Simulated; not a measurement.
# TaV2: gaps at several levels of theory, part 2 of 4

Aim: the band edges of TaV2 at several levels of theory, all at one geometry, and what each level costs.

DFT PBE, scalar-relativistic, plane waves, PAW. The steps go on from the part before. Steps at another level of theory say so in their titles or inputs.

## 3. Rough relaxation on the coarse mesh

Contents of input.yaml:

```yaml
crystal:
  lattice:
    - [5.18335955, 0.0, 0.0]
    - [-2.59167978, 4.48892105, 0.0]
    - [0.0, 0.0, 8.42322009]
  atoms:
    - { symbol: Ta, position: [0.66666667, 0.33333333, 0.44233399] }
    - { symbol: Ta, position: [0.33333333, 0.66666667, 0.94233399] }
    - { symbol: Ta, position: [0.33333333, 0.66666667, 0.55766601] }
    - { symbol: Ta, position: [0.66666667, 0.33333333, 0.05766601] }
    - { symbol: V, position: [0.33864307, 0.16932154, 0.75] }
    - { symbol: V, position: [0.16932154, 0.83067846, 0.25] }
    - { symbol: V, position: [0.16932154, 0.33864307, 0.25] }
    - { symbol: V, position: [0.83067846, 0.66135693, 0.75] }
    - { symbol: V, position: [0.0, 0.0, 0.0] }
    - { symbol: V, position: [0.66135693, 0.83067846, 0.25] }
    - { symbol: V, position: [0.83067846, 0.16932154, 0.75] }
    - { symbol: V, position: [0.0, 0.0, 0.5] }
basis:
  ecutwfc: 420
kpoints:
  mp_grid: { grid: [6, 6, 4] }
hamiltonian:
  xc: pbe
scf:
  occupations: { method: gaussian, width: 0.1 }
output:
  forces: true
  stress: true
  eigenvalues: true
relax:
  adjacent_minimum: "off"
  f_tol: 0.05
  max_steps: 80
  cell: { stress_tol: 0.5 }
```

Run with:

```bash
$ dft run input.yaml --threads 4 --pin off --max-ram 10240MiB --backend cpu --events-out ev --progress --plain --runs-dir out
```

Standard output:

```text
Warning: RAYON_NUM_THREADS=4 ignored (pool sized by the plan → 4); use --threads N
Engine: dft, aarch64-unknown-linux-gnu
Pseudopotentials: kind: paw
Pseudopotential: Ta, paw, valence charge 13, recommended cutoff 420 eV (normal), Ta.paw
Pseudopotential: V, paw, valence charge 13, recommended cutoff 420 eV (normal), V.paw
Functional definition: PBE
  parameter kappa = 0.804
  parameter beta = 0.06672455060314922
  exchange = pbe_x(kappa = kappa, mu = beta*pi^2/3)
  correlation = pbe_c(beta = beta)
Crystal: 12 atoms, lattice volume = 195.989 Å³
Basis set: ecut = 420 eV, 3827 PW (Γ), exchange–correlation on 72×72×120 points (8 copies of the dense FFT grid, shifted against one another)
Bands: 94, of which v1, the nominal top of the filled ones, is band 78 counted from 1 (77 counted from 0)
Symmetry: 24 space group operations
Space group: P63/mmc (ITA 194), of the structure as read, at distance tolerance 5.8e-5 Å
k-points: 21 of 144
Non-local potential: Ta, projectors of the file, l = 0: 3, l = 1: 2, l = 2: 2, l = 3: 1
Non-local potential: V, projectors of the file, l = 0: 3, l = 1: 2, l = 2: 3, l = 3: 1
PAW form: soft (Blöchl's): semilocal exchange-correlation on the pseudo side does not see the compensation charge
PAW one-centre angular grid: Ta, 590 points (default); XC on 64 Gauss nodes
PAW one-centre angular grid: V, 590 points (default); XC on 64 Gauss nodes
Initial density: superposition of atomic densities (neutral atoms: chi_scale 0, normalization atom), corrected by the library's trained network
Initial wavefunctions: pseudopotential atomic-orbital guess
Functional: x = pbe(κ = 0.804, μ = 0.2195149727645171), c = pbe(β = 0.06672455060314922)
SCF iter   1: F=—  HF=-63029.116333 eV  |F-HF|=—  |Δ(HF+E_count)|=         —  Δρ=6.12e-3  dr2=1.04e-1  ethr=1.77e-3  ⟨swp⟩=6.8  Hψ=8067  notcnv=0
preconditioner: auto → Kerker (q_TF=auto, 2.626 Å⁻¹)  [metal: Δε(μ)=0.009 eV  Ē_g=3.006 eV  σ=0.100 eV  W_gap=0.05  n_scr=54 (ndim 8)  ℏωp=20.5 eV  f_vac=0.000  D(μ)=13.80/eV (n_scr^D=134)]
SCF iter   2: F=—  HF=-63029.112868 eV  |F-HF|=—  |Δ(HF+E_count)|=   3.47e-3  Δρ=3.13e-3  dr2=2.76e-2  ethr=6.70e-5  ⟨swp⟩=1.7  Hψ=2379  notcnv=0  defer=2
SCF iter   3: F=—  HF=-63029.109879 eV  |F-HF|=—  |Δ(HF+E_count)|=   2.99e-3  Δρ=8.33e-4  dr2=1.91e-3  ethr=1.77e-5  ⟨swp⟩=2.0  Hψ=2384  notcnv=0  defer=2
SCF iter   4: F=—  HF=-63029.109750 eV  |F-HF|=—  |Δ(HF+E_count)|=   1.29e-4  Δρ=2.35e-4  dr2=1.47e-4  ethr=1.23e-6  ⟨swp⟩=2.0  Hψ=2359  notcnv=0  defer=2
SCF iter   5: F=—  HF=-63029.109726 eV  |F-HF|=—  |Δ(HF+E_count)|=   2.37e-5  Δρ=7.74e-5  dr2=1.43e-5  ethr=9.44e-8  ⟨swp⟩=2.0  Hψ=2437  notcnv=0  defer=2
SCF iter   6: F=—  HF=-63029.109873 eV  |F-HF|=—  |Δ(HF+E_count)|=   1.46e-4  Δρ=1.62e-5  dr2=7.13e-7  ethr=9.16e-9  ⟨swp⟩=2.0  Hψ=2431  notcnv=0  defer=2
SCF iter   7: F=-63029.109873 eV  HF=-63029.109873 eV  |F-HF|=1.37e-8  |Δ(HF+E_count)|=   9.40e-8  Δρ=3.05e-6  dr2=1.88e-8  ethr=6.41e-11  ⟨swp⟩=10.0  Hψ=7699  notcnv=0
SCF 1 converged in 7 iterations: F = -63029.109873 eV  dr2 = 1.88e-8
relax step   1: F+E_penalty+E_count = -63029.10987259 eV  Δ(F+E_penalty+E_count) = +0.000e0 eV  max|allowed force component| = 4.194e-1 eV/Å  Δτ_max = 0.0000 Å  P = -12.995 GPa  Ω = 195.989 Å³  (7 SCF iters, dr2 threshold 1.00e-7 eV, accepted)
Crystal: 12 atoms, lattice volume = 172.985 Å³
Basis set: ecut = 420 eV, 3393 PW (Γ), exchange–correlation on 72×72×120 points (8 copies of the dense FFT grid, shifted against one another)
Initial density: handed on by an earlier stage of this run
Initial wavefunctions: those handed on with the density
iter 1 solved again at ethr=1.49e-4 eV; its pass at ethr=3.10e-3 eV (dr2=2.33e-1 eV) is discarded
SCF iter   1: F=—  HF=-63029.487227 eV  |F-HF|=—  |Δ(HF+E_count)|=         —  Δρ=8.79e-3  dr2=2.43e-1  ethr=1.49e-4  ⟨swp⟩=1.2  Hψ=9886  notcnv=0
preconditioner: auto → Kerker (q_TF=auto, 2.682 Å⁻¹)  [metal: Δε(μ)=0.019 eV  Ē_g=3.360 eV  σ=0.100 eV  W_gap=0.11  n_scr=54 (ndim 8)  ℏωp=21.9 eV  f_vac=0.000  D(μ)=11.36/eV (n_scr^D=122)]
SCF iter   2: F=—  HF=-63029.467625 eV  |F-HF|=—  |Δ(HF+E_count)|=   1.96e-2  Δρ=5.20e-3  dr2=8.74e-2  ethr=1.49e-4  ⟨swp⟩=1.0  Hψ=1974  notcnv=0
SCF iter   3: F=—  HF=-63029.454298 eV  |F-HF|=—  |Δ(HF+E_count)|=   1.33e-2  Δρ=7.21e-4  dr2=1.26e-3  ethr=5.60e-5  ⟨swp⟩=2.0  Hψ=2711  notcnv=0
SCF iter   4: F=—  HF=-63029.454043 eV  |F-HF|=—  |Δ(HF+E_count)|=   2.55e-4  Δρ=1.67e-4  dr2=5.87e-5  ethr=8.11e-7  ⟨swp⟩=2.0  Hψ=2606  notcnv=0
SCF iter   5: F=—  HF=-63029.454168 eV  |F-HF|=—  |Δ(HF+E_count)|=   1.24e-4  Δρ=4.93e-5  dr2=5.75e-6  ethr=3.76e-8  ⟨swp⟩=2.0  Hψ=2680  notcnv=0
SCF iter   6: F=-63029.454167 eV  HF=-63029.454167 eV  |F-HF|=3.15e-7  |Δ(HF+E_count)|=   1.73e-7  Δρ=1.49e-5  dr2=4.26e-7  ethr=7.69e-10  ⟨swp⟩=7.4  Hψ=7987  notcnv=0
SCF 2 converged in 6 iterations: F = -63029.454167 eV  dr2 = 4.26e-7
relax step   2: F+E_penalty+E_count = -63029.45416709 eV  Δ(F+E_penalty+E_count) = -3.443e-1 eV  max|allowed force component| = 9.180e-1 eV/Å  Δτ_max = 0.0875 Å  P = +10.539 GPa  Ω = 172.985 Å³  energy of the carried Pulay correction = +1.020e-2 eV  (6 SCF iters, dr2 threshold 1.20e-6 eV, accepted)
Crystal: 12 atoms, lattice volume = 182.084 Å³
Basis set: ecut = 420 eV, 3573 PW (Γ), exchange–correlation on 72×72×120 points (8 copies of the dense FFT grid, shifted against one another)
iter 1 solved again at ethr=1.07e-4 eV; its pass at ethr=3.10e-3 eV (dr2=1.68e-1 eV) is discarded
SCF iter   1: F=—  HF=-63029.805459 eV  |F-HF|=—  |Δ(HF+E_count)|=         —  Δρ=6.71e-3  dr2=1.69e-1  ethr=1.07e-4  ⟨swp⟩=1.2  Hψ=10899  notcnv=0
preconditioner: auto → Kerker (q_TF=auto, 2.659 Å⁻¹)  [metal: Δε(μ)=0.005 eV  Ē_g=3.203 eV  σ=0.100 eV  W_gap=0.03  n_scr=54 (ndim 8)  ℏωp=21.3 eV  f_vac=0.000  D(μ)=12.46/eV (n_scr^D=134)]
SCF iter   2: F=—  HF=-63029.789254 eV  |F-HF|=—  |Δ(HF+E_count)|=   1.62e-2  Δρ=3.68e-3  dr2=5.30e-2  ethr=1.07e-4  ⟨swp⟩=1.0  Hψ=1974  notcnv=0
SCF iter   3: F=—  HF=-63029.779196 eV  |F-HF|=—  |Δ(HF+E_count)|=   1.01e-2  Δρ=6.44e-4  dr2=1.33e-3  ethr=3.40e-5  ⟨swp⟩=2.0  Hψ=2595  notcnv=0
SCF iter   4: F=—  HF=-63029.778848 eV  |F-HF|=—  |Δ(HF+E_count)|=   3.47e-4  Δρ=1.26e-4  dr2=2.96e-5  ethr=8.55e-7  ⟨swp⟩=2.0  Hψ=2612  notcnv=0
SCF iter   5: F=—  HF=-63029.778918 eV  |F-HF|=—  |Δ(HF+E_count)|=   6.91e-5  Δρ=4.06e-5  dr2=4.28e-6  ethr=1.90e-8  ⟨swp⟩=2.0  Hψ=2733  notcnv=0
SCF iter   6: F=-63029.778917 eV  HF=-63029.778917 eV  |F-HF|=7.80e-8  |Δ(HF+E_count)|=   1.61e-7  Δρ=8.54e-6  dr2=1.13e-7  ethr=7.69e-10  ⟨swp⟩=7.7  Hψ=7831  notcnv=0
SCF 3 converged in 6 iterations: F = -63029.778917 eV  dr2 = 1.13e-7
relax step   3: F+E_penalty+E_count = -63029.77891735 eV  Δ(F+E_penalty+E_count) = -3.248e-1 eV  max|allowed force component| = 3.234e-1 eV/Å  Δτ_max = 0.0720 Å  P = -0.703 GPa  Ω = 182.084 Å³  energy of the carried Pulay correction = +6.017e-3 eV  (6 SCF iters, dr2 threshold 1.20e-6 eV, accepted)
[... 12 lines left out ...]
relax step   4: F+E_penalty+E_count = -63029.79783380 eV  Δ(F+E_penalty+E_count) = -1.892e-2 eV  max|allowed force component| = 2.357e-2 eV/Å  Δτ_max = 0.0223 Å  P = -0.348 GPa  Ω = 181.713 Å³  energy of the carried Pulay correction = +6.183e-3 eV  (6 SCF iters, dr2 threshold 1.20e-6 eV, accepted)
[... 12 lines left out ...]
relax step   5: F+E_penalty+E_count = -63029.79876051 eV  Δ(F+E_penalty+E_count) = -9.267e-4 eV  max|allowed force component| = 8.631e-3 eV/Å  Δτ_max = 0.0013 Å  P = -0.184 GPa  Ω = 181.563 Å³  energy of the carried Pulay correction = +6.250e-3 eV  (6 SCF iters, dr2 threshold 1.19e-6 eV, accepted)
Initial wavefunctions: pseudopotential atomic-orbital guess (no wavefunctions were taken with the density)
iter 1 solved again at ethr=3.78e-6 eV; its pass at ethr=3.10e-3 eV (dr2=5.89e-3 eV) is discarded
SCF iter   1: F=—  HF=-63029.792783 eV  |F-HF|=—  |Δ(HF+E_count)|=         —  Δρ=1.54e-4  dr2=5.07e-6  ethr=3.78e-6  ⟨swp⟩=2.6  Hψ=12012  notcnv=0
eigensolver tolerance schedule: the retry pair's looser diagonalisation over-reported the residual by 1161.62 of it (diagonalisation noise at an unbounded share of the residual, at the tolerance the schedule requests for it); recorded, not acted on — ethr = c·dr2/N_el stays at c = 1.0e-1
preconditioner: auto → Kerker (q_TF=auto, 2.660 Å⁻¹)  [metal: Δε(μ)=0.004 eV  Ē_g=3.214 eV  σ=0.100 eV  W_gap=0.02  n_scr=54 (ndim 8)  ℏωp=21.3 eV  f_vac=0.000  D(μ)=12.35/eV (n_scr^D=134)]
SCF iter   2: F=—  HF=-63029.792549 eV  |F-HF|=—  |Δ(HF+E_count)|=   2.34e-4  Δρ=8.85e-5  dr2=3.77e-6  ethr=3.25e-9  ⟨swp⟩=2.7  Hψ=3576  notcnv=0
SCF iter   3: F=—  HF=-63029.792551 eV  |F-HF|=—  |Δ(HF+E_count)|=   2.38e-6  Δρ=1.39e-5  dr2=2.27e-7  ethr=2.42e-9  ⟨swp⟩=2.0  Hψ=2514  notcnv=0
SCF iter   4: F=—  HF=-63029.792551 eV  |F-HF|=—  |Δ(HF+E_count)|=   2.45e-8  Δρ=4.46e-6  dr2=4.80e-8  ethr=1.45e-10  ⟨swp⟩=2.4  Hψ=2927  notcnv=0
iter 5 did not close the SCF: its close was put off for the readings that it lacked (scf_convergence_deferred on its scf_iter line)
SCF iter   5: F=-63029.792551 eV  HF=-63029.792551 eV  |F-HF|=2.91e-11  |Δ(HF+E_count)|=   9.23e-9  Δρ=7.47e-7  dr2=5.34e-10  ethr=3.08e-11  ⟨swp⟩=2.0  Hψ=2503  notcnv=0
SCF iter   6: F=-63029.792551 eV  HF=-63029.792551 eV  |F-HF|=7.28e-12  |Δ(HF+E_count)|=  2.62e-10  Δρ=1.31e-7  dr2=3.16e-11  ethr=1.00e-12  ⟨swp⟩=3.0  Hψ=5096  notcnv=0
SCF 6 converged in 6 iterations: F = -63029.792551 eV  dr2 = 3.16e-11
relax step   6: F+E_penalty+E_count = -63029.79255125 eV  Δ(F+E_penalty+E_count) = +6.209e-3 eV  max|allowed force component| = 8.829e-3 eV/Å  Δτ_max = 0.0000 Å  P = -0.179 GPa  Ω = 181.563 Å³  stress off target by 3.78e-1 GPa  SCF on the basis re-selected at this cell (its energy is not comparable with the rows above)  (6 SCF iters)
basis re-selected at this cell: Δ(F+E_penalty+E_count) = +6.209e-3 eV, ΔP = +0.005 GPa vs the last step (what re-selecting the basis moved, of the pressure what is left beyond the Pulay correction that the steps carried, after the strain that the cell walked since its last selection, with what the two solves' SCF thresholds leave and, on support functions, any second-order correction that the steps lacked; it is no measure of the basis error at this ecutwfc). This SCF's stress stands 3.78e-1 GPa from its target on what of the cell is left free (relax.cell.stress_tol is 5.00e-1 GPa) and its largest allowed force component is 8.83e-3 eV/Å (relax.f_tol is 5.00e-2 eV/Å): within both
SCF converged after 6 iterations
Free energy (F): -63029.792551 eV
Harris-Foulkes:  -63029.792551 eV  (|F-HF|=7.28e-12)
Internal energy: -63029.730796 eV  (E = F + TS)
E sigma→0 (E₀):  -63029.761674 eV
Entropy (-TS):   -0.061755 eV (-5.146 meV/atom)
Fermi energy:    17.092198 eV
--- Per-component energies (eV) ---
  E_band       = -1586.428468
  E_kinetic    = 4150.345267
  E_local      = -9923.328850  (includes V_loc(G=0)·N_el)
  E_nonlocal   = -311.256739
  E_hartree    = 4334.643993
  E_xc         = -1917.586981
  E_vxc        = -2139.429624  (∫ρ·V_xc dr)
  E_paw        = -42486.511849  (= ΣΔE_a)
  E_vpaw       = -2032.049173  (= ΣTr[D̂ρ^β])
  E_aug_tail   = 0.002871  (compensation charges beyond the density's cutoff)
  E_ewald      = -16876.038508
  E_smearing   = -0.061755  (= −TS)
  E_closure    = 0.000000  (closes the sum)
  Σ components = -63029.792551   (vs F -63029.792551, Δ=0.00e0)
--- Forces (eV/Å), atoms counted from 1 ---
  atom   1  Ta    -0.00000000     0.00000000     0.00211956
  atom   2  Ta     0.00000000    -0.00000000     0.00211956
  atom   3  Ta     0.00000000    -0.00000000    -0.00211956
  atom   4  Ta    -0.00000000     0.00000000    -0.00211956
  atom   5  V      0.00764650     0.00441471     0.00000000
  atom   6  V      0.00764650    -0.00441471     0.00000000
  atom   7  V     -0.00000000     0.00882942     0.00000000
  atom   8  V      0.00000000    -0.00882942     0.00000000
  atom   9  V     -0.00000000     0.00000000    -0.00000000
  atom  10  V     -0.00764650    -0.00441471     0.00000000
  atom  11  V     -0.00764650     0.00441471     0.00000000
  atom  12  V      0.00000000    -0.00000000     0.00000000
  max |Σ_I F_I| component: 2.34e-17 eV/Å
--- Stress (GPa, compression-positive) ---
       -0.079907      -0.000000       0.000000
        0.000000      -0.079907       0.000000
        0.000000       0.000000      -0.377659
  P = ⅓ Tr σ = -0.1792 GPa (-1.792 kbar)
--- Band table (eV; the first three rows and the last of 21) ---
  k-point 0: bands = ["-50.0991", "-50.0878", "-50.0725", "-50.0616", "-46.4934", "-46.4414", "-46.3036", "-46.2768", "-46.2768", "-46.2766", "-46.2766", "-46.2495", "-20.9814", "-20.8194", "-20.6681", "-20.4698", "-20.4698", "-20.4344", "-20.4344", "-20.4264", "-20.4264", "-20.3100", "-20.1738", "-20.1738", "-20.1559", "-20.1559", "-20.0189", "-19.9178", "-19.9178", "-19.9146", "-19.9144", "-19.8299", "-19.8143", "-19.8143", "-19.7928", "-19.7928", "-16.6849", "-16.6797", "-16.6554", "-16.6554", "-16.6463", "-16.6463", "-16.4709", "-16.4494", "-16.4405", "-16.4405", "-16.4259", "-16.4259", "10.0758", "12.3648", "12.9651", "13.7345", "13.8317", "14.4330", "14.4330", "14.4636", "14.5221", "14.5221", "15.0510", "15.1447", "15.4473", "15.4473", "15.9236", "15.9236", "16.0302", "16.0302", "16.1398", "16.2819", "16.2819", "16.3238", "16.3238", "16.4641", "16.4641", "16.9626", "16.9626", "17.0375", "17.0375", "17.4624", "17.8317", "18.2173", "18.2173", "18.3450", "18.3450", "18.4124", "18.5077", "18.7247", "18.7247", "18.8172", "18.8172", "19.1463", "19.1463", "19.1897", "19.2039", "19.3377"]
  k-point 1: bands = ["-50.0979", "-50.0903", "-50.0702", "-50.0628", "-46.4873", "-46.4513", "-46.2934", "-46.2767", "-46.2767", "-46.2766", "-46.2766", "-46.2559", "-20.9671", "-20.8644", "-20.6033", "-20.4693", "-20.4693", "-20.4550", "-20.4550", "-20.3884", "-20.3884", "-20.3697", "-20.2519", "-20.2519", "-20.0767", "-20.0767", "-19.9746", "-19.9409", "-19.9409", "-19.9146", "-19.9144", "-19.8486", "-19.8085", "-19.8085", "-19.7944", "-19.7944", "-16.6816", "-16.6778", "-16.6541", "-16.6541", "-16.6477", "-16.6477", "-16.4704", "-16.4551", "-16.4383", "-16.4383", "-16.4280", "-16.4280", "10.2680", "11.6384", "13.4769", "13.7080", "13.8752", "14.4704", "14.4704", "14.5386", "14.5386", "14.5952", "14.7884", "15.4771", "15.4771", "15.4966", "15.7656", "15.7656", "16.1245", "16.1245", "16.1557", "16.1557", "16.2108", "16.3246", "16.3246", "16.4131", "16.4131", "17.0175", "17.0175", "17.0902", "17.0902", "17.1990", "17.9453", "18.3151", "18.3151", "18.3256", "18.4006", "18.4006", "18.4146", "18.7315", "18.7315", "18.7597", "18.7597", "19.1468", "19.1468", "19.2107", "19.3153", "19.5455"]
  k-point 2: bands = ["-50.0946", "-50.0946", "-50.0660", "-50.0660", "-46.4710", "-46.4710", "-46.2767", "-46.2767", "-46.2767", "-46.2767", "-46.2730", "-46.2730", "-20.9259", "-20.9259", "-20.4865", "-20.4865", "-20.4659", "-20.4659", "-20.4659", "-20.4659", "-20.3282", "-20.3282", "-20.3282", "-20.3282", "-19.9987", "-19.9987", "-19.9987", "-19.9987", "-19.9145", "-19.9145", "-19.9015", "-19.9015", "-19.7997", "-19.7997", "-19.7997", "-19.7997", "-16.6771", "-16.6771", "-16.6510", "-16.6510", "-16.6510", "-16.6510", "-16.4654", "-16.4654", "-16.4331", "-16.4331", "-16.4331", "-16.4331", "10.8181", "10.8181", "13.6145", "13.6145", "14.2621", "14.2621", "14.5329", "14.5329", "14.5329", "14.5329", "15.3185", "15.3185", "15.5808", "15.5808", "15.5808", "15.5808", "16.1091", "16.1091", "16.1091", "16.1091", "16.3389", "16.3389", "16.3389", "16.3389", "16.5973", "16.5973", "17.1088", "17.1088", "17.1088", "17.1088", "18.1848", "18.1848", "18.4296", "18.4296", "18.4296", "18.4296", "18.7160", "18.7160", "18.7160", "18.7160", "18.8719", "18.8719", "19.2624", "19.2624", "19.2831", "19.2831"]
  k-point 20: bands = ["-50.0856", "-50.0856", "-50.0748", "-50.0748", "-46.3986", "-46.3986", "-46.3750", "-46.3750", "-46.2768", "-46.2768", "-46.2488", "-46.2488", "-20.6395", "-20.6395", "-20.5217", "-20.5217", "-20.4197", "-20.4197", "-20.3304", "-20.3304", "-20.3292", "-20.3292", "-20.3032", "-20.3032", "-20.0864", "-20.0864", "-20.0708", "-20.0708", "-20.0526", "-20.0526", "-19.9813", "-19.9813", "-19.8911", "-19.8911", "-19.8168", "-19.8168", "-16.6890", "-16.6890", "-16.6805", "-16.6805", "-16.5897", "-16.5897", "-16.5093", "-16.5093", "-16.4312", "-16.4312", "-16.4129", "-16.4129", "12.9842", "12.9842", "13.3215", "13.3215", "13.5330", "13.5330", "14.2109", "14.2109", "15.1017", "15.1017", "15.3728", "15.3728", "15.5726", "15.5726", "15.9493", "15.9493", "15.9988", "15.9988", "16.0670", "16.0670", "16.3093", "16.3093", "16.4044", "16.4044", "16.5671", "16.5671", "16.6608", "16.6608", "16.8613", "16.8613", "17.2129", "17.2129", "17.4590", "17.4590", "18.0934", "18.0934", "18.3989", "18.3989", "18.7407", "18.7407", "19.1590", "19.1590", "19.5738", "19.5738", "19.8343", "19.8343"]
--- Relaxed structure (5 steps of the walk, 5 accepted, 1 SCFs on fresh bases) ---
  F+E_penalty+E_count = -63029.79255125 eV   max|allowed force component| = 8.829e-3 eV/Å   (the final SCF, on the basis selected at the relaxed cell)
  cell:  # Å, volume = 181.5634 Å³
    - [5.0822602055995425, 2.830446788445105e-9, 1.2603062697867956e-33]
    - [-2.54113010525101, 4.401366445276705, -6.301531355012596e-34]
    - [5.585621195655799e-34, 0.0, 8.116780107844061]
  atoms:
    - { symbol: Ta, position: [0.6666666666666667, 0.3333333333333333, 0.4379146407322052] }
    - { symbol: Ta, position: [0.3333333333333334, 0.6666666666666667, 0.9379146407322051] }
    - { symbol: Ta, position: [0.3333333333333334, 0.6666666666666667, 0.5620853592677949] }
    - { symbol: Ta, position: [0.6666666666666667, 0.3333333333333333, 0.06208535926779479] }
    - { symbol: V, position: [0.3395355510035072, 0.16976777550175362, 0.75] }
    - { symbol: V, position: [0.1697677755017537, 0.8302322244982464, 0.25] }
    - { symbol: V, position: [0.16976777550175368, 0.3395355510035073, 0.25] }
    - { symbol: V, position: [0.8302322244982465, 0.660464448996493, 0.75] }
    - { symbol: V, position: [-7.189088032626014e-21, -4.2267479906638945e-20, -6.86484684574988e-20] }
    - { symbol: V, position: [0.6604644489964929, 0.8302322244982464, 0.25] }
    - { symbol: V, position: [0.8302322244982463, 0.16976777550175365, 0.75] }
    - { symbol: V, position: [-7.189088032624796e-21, -4.2267479906638867e-20, 0.5] }
```

Wall time 31 s (4 threads of Arm Neoverse V2, shared host); peak memory 0.91 GiB.

The steps of the relaxation:

```csv
step,E - E(step 1) (eV/cell),largest force component (eV/Å),pressure (GPa),volume (Å³)
1,0.0000,0.4194,-13.00,195.99
2,-0.3443,0.9180,10.54,172.98
3,-0.6690,0.3234,-0.70,182.08
4,-0.6880,0.0236,-0.35,181.71
5,-0.6889,0.0086,-0.18,181.56
6,-0.6827,0.0088,-0.18,181.56
```

Step 1 is the start. Step 6 repeats the geometry before it on a plane-wave basis chosen anew for that cell, so its energy need not be comparable with the rows above.

|  | before | after | change |
| --- | --- | --- | --- |
| a (Å) | 5.183 | 5.082 | -2.0 % |
| b (Å) | 5.183 | 5.082 | -2.0 % |
| c (Å) | 8.423 | 8.117 | -3.6 % |
| volume (Å³/atom) | 16.33 | 15.13 | -7.4 % |
| shortest distance (Å) | 2.550 | 2.494 | -2.2 % |
| space group (0.01 Å) | P6_3/mmc | P6_3/mmc | same |

The run keeps the 24 symmetry operations of the start, so it could not have lowered the symmetry.

[end of part 2 of 4]
